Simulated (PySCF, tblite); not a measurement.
# C5H3NO: vibronic structure

Aim: compute the vibronic structure of C5H3NO (`N#Cc1ccoc1`).

Computed with tblite 0.8.0 and PySCF 2.14.0 and routines of our own; the level stands in each step. Atoms count from 0.

## Step 1: The system as given

10 atoms, charge 0, multiplicity 1; geometry from: force field or distance geometry start.

## Step 2: Optimising the geometry with GFN2-xTB

The job: settings as JSON, then the geometry in Å.

```
{"job": {"kind": "relax", "xc": "GFN2-xTB", "basis": "xTB"}, "charge": 0, "multiplicity": 1}
N      3.174900    -0.485200    -0.255100
C      2.009000    -0.268400    -0.157600
C      0.597900    -0.009300    -0.022000
C     -0.447600    -0.883100    -0.213200
C     -1.629700    -0.194600     0.022700
O     -1.294200     1.024100     0.302000
C      0.002600     1.223300     0.298600
H     -0.348300    -1.942300    -0.466600
H     -2.642400    -0.553200    -0.032300
H      0.586700     2.093300     0.501000
```

Started as:

```bash
> OMP_NUM_THREADS=1 python excited_run.py task.json out
```

The driver reads the jobs from task.json and runs them one after another.

The program printed:

```text
step      E/eV     max force
  0    -521.01348    4.999
  1    -520.88759   14.311
  2    -521.28684    3.509
  3    -521.40544    1.439
  4    -521.43446    0.509
  5    -521.45154    0.589
  6    -521.46560    0.593
  7    -521.47071    0.311
  8    -521.47332    0.221
  9    -521.47563    0.296
 10    -521.47720    0.176
 11    -521.47776    0.074
 12    -521.47797    0.049
 13    -521.47810    0.059
 14    -521.47817    0.034
 15    -521.47820    0.020
 16    -521.47823    0.033
 17    -521.47829    0.052
 18    -521.47837    0.060
 19    -521.47848    0.048
 20    -521.47859    0.028
 21    -521.47867    0.025
 22    -521.47869    0.014
 23    -521.47870    0.005
```

Along the way: (the energy doesn't fall at every step)

```
step  energy from step 0 (eV)  largest force (eV/Å)
   0                   0.0000                4.9994
   1                   0.1259               14.3109
   2                  -0.2734                3.5094
   3                  -0.3920                1.4394
   4                  -0.4210                0.5090
   5                  -0.4381                0.5889
   6                  -0.4521                0.5934
   7                  -0.4572                0.3113
   8                  -0.4598                0.2208
   9                  -0.4622                0.2957
  10                  -0.4637                0.1761
  11                  -0.4643                0.0735
  12                  -0.4645                0.0488
  13                  -0.4646                0.0591
  14                  -0.4647                0.0340
  15                  -0.4647                0.0195
  16                  -0.4648                0.0329
  17                  -0.4648                0.0523
  18                  -0.4649                0.0601
  19                  -0.4650                0.0484
  20                  -0.4651                0.0284
  21                  -0.4652                0.0251
  22                  -0.4652                0.0143
  23                  -0.4652                0.0054
```

Distances of close pairs at the start and the end, largest changes first:

```
 bond  before (Å)  after (Å)  change (Å)
C2–C3       1.376      1.427      +0.052
C4–O5       1.295      1.345      +0.050
N0–C1       1.190      1.146      -0.044
C1–C2       1.441      1.404      -0.037
C2–C6       1.406      1.372      -0.034
C3–C4       1.388      1.358      -0.031
C3–H7       1.094      1.070      -0.023
O5–C6       1.312      1.334      +0.022
```

The final coordinates are the input of the step that follows.

## Step 3: Vibrational analysis with GFN2-xTB

The job: settings as JSON, then the geometry in Å.

```
{"job": {"kind": "ir", "xc": "GFN2-xTB", "basis": "xTB"}, "charge": 0, "multiplicity": 1}
N      3.122102    -0.509426    -0.259369
C      2.005353    -0.275139    -0.153500
C      0.632991    -0.007088    -0.029299
C     -0.440463    -0.929471    -0.215472
C     -1.573370    -0.216103     0.009398
O     -1.284349     1.060886     0.316019
C      0.043057     1.189150     0.293071
H     -0.354067    -1.963190    -0.478423
H     -2.608004    -0.494637    -0.018046
H      0.465635     2.149671     0.513093
```

The program printed:

```text
mode    cm-1     km/mol
  1     159.2      6.90
  2     160.6      6.56
  3     475.5      5.28
  4     531.6      5.34
  5     564.7      1.26
  6     600.6      5.96
  7     636.1      4.42
  8     764.5      4.52
  9     789.7     13.25
 10     833.9      5.56
 11     854.8     12.05
 12     980.0      0.65
 13    1040.2     46.45
 14    1070.8     13.17
 15    1150.0      3.80
 16    1207.0      2.93
 17    1261.1     57.87
 18    1349.6      0.19
 19    1483.2     72.01
 20    1563.3     28.85
 21    2386.5    216.77
 22    3174.0      1.54
 23    3174.9      0.40
 24    3198.7      5.93
```

The strongest bands and the atoms that carry them (share of the mass-weighted mode):

```
cm⁻¹  km/mol                               atoms
 790    13.2                    H8 72 %, C4 16 %
 855    12.1           O5 38 %, C4 26 %, C3 11 %
1040    46.5  H7 38 %, H9 20 %, C4 16 %, O5 14 %
1071    13.2           H8 40 %, H7 27 %, C6 16 %
1261    57.9  C6 28 %, O5 25 %, C2 16 %, H8 11 %
1483    72.0           C4 39 %, C3 23 %, C2 20 %
1563    28.9  C2 40 %, C6 22 %, C3 20 %, C4 12 %
2386   216.8                    C1 61 %, N0 38 %
```

## Step 4: Vibronic structure: TDDFT CAM-B3LYP/6-31G*

Settings changed since step 3:

```diff
@@ -1,2 +1,2 @@
-{"job": {"kind": "ir", "xc": "GFN2-xTB", "basis": "xTB"}, "charge": 0, "multiplicity": 1}
+{"job": {"kind": "vib", "xc": "CAM-B3LYP", "basis": "6-31G*", "tda": false}, "charge": 0, "multiplicity": 1}
 N      3.122102    -0.509426    -0.259369
```

Method: TDDFT CAM-B3LYP/6-31G* vertical-gradient vibronic structure (displaced harmonic oscillators, Condon), gas phase.

The program printed:

```text
final grid: 43616 points
cycle   1  E = -322.0125921891  dE =  1.671e+00  |g| = 5.904e-01  |ddm| = 3.734e+00
cycle   2  E = -321.9122960547  dE =  1.003e-01  |g| = 9.443e-01  |ddm| = 1.678e+00
cycle   3  E = -322.0963055641  dE = -1.840e-01  |g| = 1.004e-01  |ddm| = 1.053e+00
cycle   4  E = -322.0978863454  dE = -1.581e-03  |g| = 6.086e-02  |ddm| = 1.276e-01
cycle   5  E = -322.0987255094  dE = -8.392e-04  |g| = 6.810e-03  |ddm| = 6.397e-02
cycle   6  E = -322.0987372049  dE = -1.170e-05  |g| = 2.261e-03  |ddm| = 1.057e-02
cycle   7  E = -322.0987384737  dE = -1.269e-06  |g| = 1.051e-03  |ddm| = 3.325e-03
cycle   8  E = -322.0987387460  dE = -2.723e-07  |g| = 3.136e-04  |ddm| = 1.104e-03
cycle   9  E = -322.0987387811  dE = -3.512e-08  |g| = 1.344e-04  |ddm| = 5.372e-04
cycle  10  E = -322.0987387860  dE = -4.876e-09  |g| = 5.871e-05  |ddm| = 1.678e-04
cycle  11  E = -322.0987387873  dE = -1.331e-09  |g| = 1.364e-05  |ddm| = 9.470e-05
cycle  12  E = -322.0987387874  dE = -6.878e-11  |g| = 5.207e-06  |ddm| = 2.209e-05
converged SCF energy = -322.0987387874

Singlet excitations (eV, f): 6.128 (0.0928)  6.764 (0.0212)  6.908 (0.0001)  7.197 (0.0000)  7.272 (0.3258)  8.335 (0.0005)

State S1  6.1285 eV  f = 0.09280  H->L 0.92
  relaxed dipole 6.209 D, largest gradient of the excitation energy 0.0910 Eh/bohr
  mode    cm-1        S   lambda/meV  Raman
   19   1483.2    0.5072      93.3   1.000
   18   1349.6    0.5394      90.3   0.881
   11    854.8    0.6440      68.2   0.422
   17   1261.1    0.4051      63.3   0.577
   21   2386.5    0.1614      47.8   0.824
   20   1563.3    0.1972      38.2   0.432
    5    564.7    0.3169      22.2   0.091
   16   1207.0    0.1457      21.8   0.190
    4    531.6    0.3015      19.9   0.076
   12    980.0    0.0265       3.2   0.023
    1    159.2    0.0436       0.9   0.001
  reorganisation energy 0.4711 eV, total S 3.299, 0-0 5.6573 eV
  absorption maximum 6.005 eV, width 0.582 eV

State S2  6.7636 eV  f = 0.02121  H-1->L 0.64, H->L+1 0.29
  relaxed dipole 3.625 D, largest gradient of the excitation energy 0.0865 Eh/bohr
  mode    cm-1        S   lambda/meV  Raman
   19   1483.2    0.7259     133.5   1.000
   21   2386.5    0.2114      62.5   0.754
   17   1261.1    0.2464      38.5   0.245
   20   1563.3    0.1043      20.2   0.160
   13   1040.2    0.0676       8.7   0.046
   18   1349.6    0.0469       7.8   0.053
   12    980.0    0.0598       7.3   0.036
    4    531.6    0.0579       3.8   0.010
   14   1070.8    0.0197       2.6   0.014
    1    159.2    0.1131       2.2   0.002
    5    564.7    0.0198       1.4   0.004
  reorganisation energy 0.2928 eV, total S 1.687, 0-0 6.4709 eV
  absorption maximum 6.473 eV, width 0.392 eV

State S5  7.2722 eV  f = 0.32575  H->L+1 0.59, H-1->L 0.20, H-2->L+2 0.11
  relaxed dipole 2.995 D, largest gradient of the excitation energy 0.1297 Eh/bohr
  mode    cm-1        S   lambda/meV  Raman
   21   2386.5    0.5240     155.0   1.000
   19   1483.2    0.6082     111.8   0.448
   18   1349.6    0.1353      22.6   0.083
   16   1207.0    0.1158      17.3   0.057
   13   1040.2    0.1285      16.6   0.047
   11    854.8    0.0994      10.5   0.024
   12    980.0    0.0454       5.5   0.015
   14   1070.8    0.0390       5.2   0.015
    1    159.2    0.2436       4.8   0.002
   15   1150.0    0.0314       4.5   0.014
    4    531.6    0.0620       4.1   0.006
   17   1261.1    0.0235       3.7   0.013
  reorganisation energy 0.3682 eV, total S 2.090, 0-0 6.9040 eV
  absorption maximum 6.908 eV, width 0.518 eV

State T1  3.8688 eV  f = 0.00000  H->L 0.88
  relaxed dipole 4.153 D, largest gradient of the excitation energy 0.1180 Eh/bohr
  mode    cm-1        S   lambda/meV  Raman
   18   1349.6    1.1315     189.3   1.000
   19   1483.2    0.4987      91.7   0.532
   20   1563.3    0.4663      90.4   0.553
   11    854.8    0.6338      67.2   0.225
   17   1261.1    0.3203      50.1   0.247
   21   2386.5    0.0912      27.0   0.252
    4    531.6    0.3081      20.3   0.042
   16   1207.0    0.1112      16.6   0.079
   13   1040.2    0.0729       9.4   0.038
   15   1150.0    0.0295       4.2   0.019
   14   1070.8    0.0288       3.8   0.016
   22   3174.0    0.0065       2.6   0.032
  reorganisation energy 0.5769 eV, total S 3.759, 0-0 3.2919 eV
  absorption maximum 3.812 eV, width 0.730 eV
```

Run time: 16 s. Hardware: 1 thread of AMD EPYC 7R43, shared host; peak memory 0.58 GiB.

## Step 5: Results

```
                                                                                        quantity                     value
                                                       strongest single infrared mode (GFN2-xTB)     2386 cm⁻¹, 217 km/mol
                                                                    zero-point energy (GFN2-xTB)             42.0 kcal/mol
S1: vertical, reorganisation, 0-0, total S (step 4, TDDFT CAM-B3LYP/6-31G*, modes from GFN2-xTB)  6.13, 0.47, 5.66 eV; 3.3
S2: vertical, reorganisation, 0-0, total S (step 4, TDDFT CAM-B3LYP/6-31G*, modes from GFN2-xTB)  6.76, 0.29, 6.47 eV; 1.7
S5: vertical, reorganisation, 0-0, total S (step 4, TDDFT CAM-B3LYP/6-31G*, modes from GFN2-xTB)  7.27, 0.37, 6.90 eV; 2.1
```

All 24 modes are real, so the xTB geometry is a minimum. The strongest single mode, at 2386 cm⁻¹, moves mainly C1 and N0. GFN2-xTB is a fitted tight-binding method: band positions and strengths are rough. Its intensities can rank the bands wrongly. The vibronic model keeps the ground-state modes (from xTB) and shifts them along the gradient alone, so it can miss much of the relaxation that a full optimisation finds.
